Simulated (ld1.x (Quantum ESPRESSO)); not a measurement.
# Lithium: generating and testing a TM potential

Task: generate the file, and judge it by its errors in other configurations, its logarithmic derivatives, its ghosts and its cutoff.

The numbers are computed with ld1.x (Quantum ESPRESSO) 7.5 (PBE, scalar-relativistic, spin-unpolarised reference atom).

## 1. Starting point

Typed settings, in words:

| Quantity | Value |
| --- | --- |
| element | lithium (Li, Z = 3) |
| type | norm-conserving Troullier–Martins (Kleinman–Bylander form) |
| frozen core | none |
| valence charge | 3 |
| reference configuration | 1s2 2s0 2p0 (charge +1) |
| partial waves | 1s (bound): rc 0.60 bohr; 2p (bound, empty): rc 2.95 bohr; 3d channel at 0.4 Ry: rc 2.50 bohr |
| local potential | the d channel |
| core correction | not asked for |

The nodes and maxima of the atom's own shells, from an earlier all-electron run, set the scale for the radii.

All-electron outer shells of the reference configuration (PBE, scalar-relativistic, ld1.x):

| shell | level (eV) | outermost node (bohr) | outermost maximum (bohr) |
| --- | --- | --- | --- |
| 1s | -60.41 | – | 0.36 |
| 2s | -6.79 | 0.81 | 2.53 |
| 2p | -4.75 | – | 2.53 |

## 2. Generating the potential

Input file Li.in:

```
 &input
   title='Li', zed=3., rel=1, dft='PBE', iswitch=3,
   config='[He] 2s0 2p0 3d-2',
   nld=3, rlderiv=3.20, eminld=-6.0, emaxld=5.0, deld=0.02
 /
 &inputp
   pseudotype=2, tm=.true., lloc=2,
   nlcc=.false.,
   file_pseudopw='Li.UPF', file_wfcaegen='ae.wfc', file_wfcncgen='nc.wfc', file_beta='beta', file_chi='chi'
 /
3
1S  1  0   2.00   0.00  0.60  0.60  0.0
2P  2  1   0.00   0.00  2.95  2.95  0.0
3D  3  2  -2.00   0.40  2.50  2.50  0.0
 &test
   configts(1)='1s2 2s0 2p0'
 /
```

Run with:

```
$ ld1.x < Li.in > Li.out
```

Output in Li.out (without the banner and most projector matrices):

```text
     Program LD1 v.7.5
     --------------------------- All-electron run ----------------------------

     Li
     scalar relativistic calculation

     atomic number is  3.00
     dft =PBE   lsd =0 sic =0 latt =0  beta=0.20 tr2=1.0E-14
     Exchange-correlation= PBE
                           (   1   4   3   4   0   0   0)
     mesh =1017 r(mesh) =  99.62247 a.u. xmin = -7.00 dx = 0.01250
     1 Ry =  13.60569312 eV, c = 137.03599908

     n l     nl                  e(Ry)          e(Ha)          e(eV)
     1 0     1S 1( 2.00)        -4.4404        -2.2202       -60.4146
     2 0     2S 1( 0.00)        -0.4992        -0.2496        -6.7922
     2 1     2P 1( 0.00)        -0.3490        -0.1745        -4.7488

     final scf error:  4.5E-15 reached in  26 iterations

     Etot =     -14.515244 Ry,      -7.257622 Ha,    -197.489960 eV

     Ekin =      14.434913 Ry,       7.217456 Ha,     196.396993 eV
     Encl =     -32.185505 Ry,     -16.092752 Ha,    -437.906101 eV
     Eh   =       6.558187 Ry,       3.279094 Ha,      89.228683 eV
     Exc  =      -3.322840 Ry,      -1.661420 Ha,     -45.209535 eV

     normalization and overlap integrals

     s(1S/1S) =  1.000000  <r> =   0.5789  <r2> =    0.4598  r(max) =   0.3593
     s(2S/2S) =  1.000000  <r> =   3.1879  <r2> =   12.1212  r(max) =   2.5254
     s(2P/2P) =  1.000000  <r> =   3.4358  <r2> =   14.6903  r(max) =   2.5254

     ------------------------ End of All-electron run ------------------------

     --------------------- Generating NC pseudopotential ---------------------

      Generating local pot.: lloc=2, matching radius rcloc =   2.5000

      Wfc   1S  rcut= 0.607  Using Troullier-Martins method

      Wfc   2P  rcut= 2.934  Using Troullier-Martins method

       Warning: n=1, l=0 expected 0 nodes, found 1
       Setting wfc to zero for this iteration
       (This warning will only be printed once per wavefunction)

     ------------------- End of pseudopotential generation -------------------

     [... the all-electron block is printed once more ...]


     Computing logarithmic derivative in   3.18247
     Computing logarithmic derivative in   3.18247
     Computing the partial wave expansion
     R is outside the sphere for l=    0 j= 0.00
     R is outside the sphere for l=    1 j= 0.00
       no projector for channel:   2

     ---------------------- Testing the pseudopotential ----------------------

     Li
     scalar relativistic calculation

     atomic number is  3.00   valence charge is  3.00
     dft =PBE   lsd =0 sic =0 latt =0  beta=0.20 tr2=1.0E-14
     mesh =1017 r(mesh) =  99.62247 xmin = -7.00 dx = 0.01250

     n l     nl             e AE (Ry)        e PS (Ry)    De AE-PS (Ry)
     1 0     1S   1( 2.00)       -4.44039       -4.44046        0.00007
     2 0     2S   1( 0.00)       -0.49921       -0.49379       -0.00542  !
     2 1     2P   1( 0.00)       -0.34903       -0.34903        0.00000

     eps = 4.1E-16  iter =  4

     Etot =     -14.515244 Ry,      -7.257622 Ha,    -197.489960 eV
     Etotps =   -14.466792 Ry,      -7.233396 Ha,    -196.830736 eV

     Ekin =      13.408249 Ry,       6.704124 Ha,     182.428521 eV
     Encl =     -14.546594 Ry,      -7.273297 Ha,    -197.916499 eV
     Ehrt =       6.502869 Ry,       3.251434 Ha,      88.476038 eV
     Ecxc =      -3.281953 Ry,      -1.640976 Ha,     -44.653245 eV
     Epseu=     -16.549363 Ry,      -8.274681 Ha,    -225.165550 eV

     ---------------------- End of pseudopotential test ----------------------
```

Run time: 0.87 s. Hardware: 1 thread of Neoverse-N1, shared host. (Generation and the later configuration tests together.)

All-electron and pseudo partial waves u(r) = r·R(r), from the program's wave files:

```csv
r (bohr),1s AE,1s PS
0.148,0.8886,0.8341
0.295,1.1602,1.1971
0.443,1.1564,1.1652
0.590,1.0388,1.0388
0.738,0.8835,0.8835
0.885,0.7287,0.7287
1.033,0.5879,0.5879
1.180,0.4682,0.4682
1.328,0.3683,0.3683
1.475,0.2877,0.2877
1.623,0.2229,0.2229
1.770,0.1719,0.1719
1.918,0.1317,0.1317
2.065,0.1006,0.1006
2.213,0.0765,0.0765
2.360,0.0580,0.0580
2.508,0.0439,0.0439
2.655,0.0331,0.0331
2.802,0.0250,0.0250
2.950,0.0188,0.0188
3.098,0.0141,0.0141
3.245,0.0105,0.0105
3.393,0.0079,0.0079
3.540,0.0059,0.0059
3.688,0.0044,0.0044
3.835,0.0033,0.0033
```

## 3. Testing the new file in other configurations

Input file Li.test.in:

```
 &input
   title='Li', zed=3., rel=1, dft='PBE', iswitch=2,
   config='[He] 2s0 2p0 3d-2'
 /
 &test
   file_pseudo='Li.UPF', nconf=5,
   configts(1)='1s2 2s0 2p0',
   configts(2)='1s2 2s1 2p0',
   configts(3)='1s2 2s0.5 2p0',
   configts(4)='1s2 2s0 2p1',
   configts(5)='1s1 2s1 2p0'
 /
```

Run with:

```
$ ld1.x < Li.test.in > Li.test.out
```

Li.test.out, the pseudopotential blocks, each with the warnings that came before it:

```text
     Warning: n=1, l=0 expected 0 nodes, found 1
     ---------------------- Testing the pseudopotential ----------------------

     Li
     scalar relativistic calculation

     atomic number is  3.00   valence charge is  3.00
     dft =PBE   lsd =0 sic =0 latt =0  beta=0.20 tr2=1.0E-14
     mesh =1017 r(mesh) =  99.62247 xmin = -7.00 dx = 0.01250

     n l     nl             e AE (Ry)        e PS (Ry)    De AE-PS (Ry)
     1 0     1S   1( 2.00)       -4.44039       -4.44046        0.00007
     2 0     2S   1( 0.00)       -0.49921       -0.49379       -0.00542  !
     2 1     2P   1( 0.00)       -0.34903       -0.34903        0.00000

     eps = 1.5E-16  iter =  4

     Etot =     -14.515244 Ry,      -7.257622 Ha,    -197.489960 eV
     Etotps =   -14.466792 Ry,      -7.233396 Ha,    -196.830736 eV

     Ekin =      13.408249 Ry,       6.704125 Ha,     182.428521 eV
     Encl =     -14.546594 Ry,      -7.273297 Ha,    -197.916500 eV
     Ehrt =       6.502869 Ry,       3.251434 Ha,      88.476038 eV
     Ecxc =      -3.281953 Ry,      -1.640976 Ha,     -44.653245 eV
     Epseu=     -16.549363 Ry,      -8.274681 Ha,    -225.165550 eV

     ---------------------- End of pseudopotential test ----------------------

     ---------------------- Testing the pseudopotential ----------------------

     Li
     [...]
     n l     nl             e AE (Ry)        e PS (Ry)    De AE-PS (Ry)
     1 0     1S   1( 2.00)       -3.81124       -3.81861        0.00737  !
     2 0     2S   1( 1.00)       -0.21125       -0.21045       -0.00080
     2 1     2P   1( 0.00)       -0.08011       -0.08140        0.00129

     eps = 7.6E-15  iter = 10

     Etot =     -14.904546 Ry,      -7.452273 Ha,    -202.786677 eV
     Etotps =   -14.853800 Ry,      -7.426900 Ha,    -202.096250 eV
     dEtot_ae =      -0.389301 Ry
     dEtot_ps =      -0.387008 Ry,   Delta E=      -0.002293 Ry

     [...]
     ---------------------- End of pseudopotential test ----------------------

     ---------------------- Testing the pseudopotential ----------------------

     Li
     [...]
     n l     nl             e AE (Ry)        e PS (Ry)    De AE-PS (Ry)
     1 0     1S   1( 2.00)       -4.09819       -4.10301        0.00482
     2 0     2S   1( 0.50)       -0.39271       -0.39065       -0.00206
     2 1     2P   1( 0.00)       -0.24582       -0.24706        0.00124

     eps = 6.6E-15  iter = 13

     Etot =     -14.753971 Ry,      -7.376986 Ha,    -200.738002 eV
     Etotps =   -14.703913 Ry,      -7.351956 Ha,    -200.056923 eV
     dEtot_ae =      -0.238727 Ry
     dEtot_ps =      -0.237120 Ry,   Delta E=      -0.001606 Ry

     [...]
     ---------------------- End of pseudopotential test ----------------------

     ---------------------- Testing the pseudopotential ----------------------

     Li
     [...]
     n l     nl             e AE (Ry)        e PS (Ry)    De AE-PS (Ry)
     1 0     1S   1( 2.00)       -3.92186       -3.92360        0.00173
     2 0     2S   1( 0.00)       -0.24600       -0.24330       -0.00270
     2 1     2P   1( 1.00)       -0.11492       -0.11487       -0.00005

     eps = 2.2E-15  iter =  9

     Etot =     -14.773194 Ry,      -7.386597 Ha,    -200.999544 eV
     Etotps =   -14.724817 Ry,      -7.362409 Ha,    -200.341346 eV
     dEtot_ae =      -0.257950 Ry
     dEtot_ps =      -0.258025 Ry,   Delta E=       0.000075 Ry

     [...]
     ---------------------- End of pseudopotential test ----------------------

     ---------------------- Testing the pseudopotential ----------------------

     Li
     [...]
     n l     nl             e AE (Ry)        e PS (Ry)    De AE-PS (Ry)
     1 0     1S   1( 1.00)       -6.31951       -6.34064        0.02113  !
     2 0     2S   1( 1.00)       -0.91143       -0.89820       -0.01323  !
     2 1     2P   1( 0.00)       -0.74328       -0.73524       -0.00804  !

     eps = 5.3E-15  iter = 16

     Etot =      -9.876674 Ry,      -4.938337 Ha,    -134.378989 eV
     Etotps =    -9.808602 Ry,      -4.904301 Ha,    -133.452827 eV
     dEtot_ae =       4.638571 Ry
     dEtot_ps =       4.658190 Ry,   Delta E=      -0.019620 Ry

     [...]
     ---------------------- End of pseudopotential test ----------------------
```

Excitation and ionisation energies from 1s2 2s0 2p0, with the error of the potential.

| valence configuration | charge | ΔE all-electron (eV) | error AE − PS (meV) |
| --- | --- | --- | --- |
| 1s2 2s1 2p0 | 0 | -5.297 | -31 |
| 1s2 2s0.5 2p0 | +0.5 | -3.248 | -22 |
| 1s2 2s0 2p1 | 0 | -3.510 | +1.0 |
| 1s1 2s1 2p0 | +1 | 63.111 | -267 |

## 4. Does it scatter like the atom?

Taken from the files of the generation run. The phase is arctan(r·u′/u) with u = r·R, unwrapped, with energies in Ry. A pole is an energy at which the radial function vanishes at the test radius. The pseudo phase is shifted by a multiple of π to meet the all-electron one at the reference energy. Levels narrower than the energy grid can be missing from the poles. The last column is the largest difference on the grid between −1 and +1 Ry.

| channel | radius (bohr) | reference (Ry) | poles AE | poles PS | window around the reference with phases within 0.05 rad (Ry) | largest difference near zero (rad) |
| --- | --- | --- | --- | --- | --- | --- |
| s | 3.18 | -4.44 | -4.44, 0.30, 4.54 | -4.44, 0.33, 4.79 | below 1.5 | 0.045 |
| p | 3.18 | -0.35 | 0.28, 3.66 | 0.28, 4.00 | below 1.3 | 0.009 |
| d | 3.18 | 0.40 | 1.95 | 1.95 | below 3.7 | 0.000 |

Phases (rad) along the scan:

```csv
E (Ry),s AE,s PS,d AE,d PS
-6.00,1.434,1.434,1.443,1.443
-5.48,1.427,1.427,1.437,1.437
-4.96,1.418,1.418,1.430,1.430
-4.44,-1.538,-1.550,1.422,1.422
-3.92,-1.746,-1.746,1.413,1.413
-3.40,-1.762,-1.762,1.401,1.401
-2.88,-1.785,-1.785,1.387,1.387
-2.36,-1.818,-1.817,1.368,1.368
-1.84,-1.872,-1.872,1.343,1.343
-1.32,-1.990,-1.989,1.306,1.306
-0.80,-2.467,-2.454,1.243,1.243
-0.28,-4.302,-4.278,1.116,1.116
0.24,-4.692,-4.681,0.706,0.706
0.76,-4.837,-4.824,-0.772,-0.772
1.28,-4.984,-4.958,-1.366,-1.366
1.80,-5.349,-5.242,-1.539,-1.538
2.32,-6.894,-6.537,-1.640,-1.639
2.84,-7.553,-7.478,-1.744,-1.740
3.36,-7.716,-7.683,-1.940,-1.927
3.88,-7.793,-7.770,-2.907,-2.778
4.40,-7.843,-7.823,-4.286,-4.245
4.92,-7.884,-7.864,-4.531,-4.516
```

## 5. Cutoff and ghost test in a Bessel basis

A separate test, outside the generator: the pseudo-atom's Hamiltonian at the reference potential is diagonalised in spherical Bessel functions j_l(qr) that vanish at 20 bohr, with q² up to the cutoff.

All-electron valence levels (Ry): 1s -4.4404, 2s -0.4992, 2p -0.3490. The lowest levels of each channel (Ry) by cutoff; the last column sums, over occupied levels, occupation times the distance from the level at 400 Ry. A positive value at high cutoff is not a bound level.

```csv
cutoff (Ry),s #1,s #2,p #1,d #1,f #1,Σ f·Δε (mRy)
8,-2.0810,-0.3349,-0.3469,-0.1099,-0.0401,4718.1
25,-3.0365,-0.4199,-0.3490,-0.1099,-0.0401,2807.0
50,-3.8460,-0.4670,-0.3490,-0.1099,-0.0401,1188.1
100,-4.3201,-0.4889,-0.3490,-0.1099,-0.0401,239.8
180,-4.4350,-0.4936,-0.3490,-0.1099,-0.0401,10.0
400,-4.4400,-0.4938,-0.3490,-0.1099,-0.0401,0.0
```

The sum stays within 10 mRy from 180 Ry and within 1 mRy only somewhere over 300 Ry. The sum leaves out empty levels, which can need more. Ghost test: no level below the all-electron spectrum of its channel (s, p, d, f tested).

## 6. What came out

```
                                                quantity                      value
               cutoffs for 10 and 1 mRy, occupied levels     180 Ry and over 300 Ry
                                            bound ghosts                 none found
                            largest test error (AE − PS)  -267 meV, for 1s1 2s1 2p0
largest phase difference near zero energy, channels read                  0.045 rad
```

What this shows: The worst unpolarised test, 1s1 2s1 2p0, is off by 267 meV on 63.1 eV; by total energies transferability rates as poor. That test lies far up in energy; among those under 40 eV, nearer to bonding, the largest error is 31 meV. By its cutoff, 180 Ry for the looser tolerance, it is very hard. The tighter tolerance needs over 300 Ry, and converged work needs a cutoff nearer that. The Bessel-basis test finds no level below the valence levels. Of the channels read, s scatters worst near zero energy, by up to 0.04 rad. All of this concerns the isolated atom, not yet a solid.
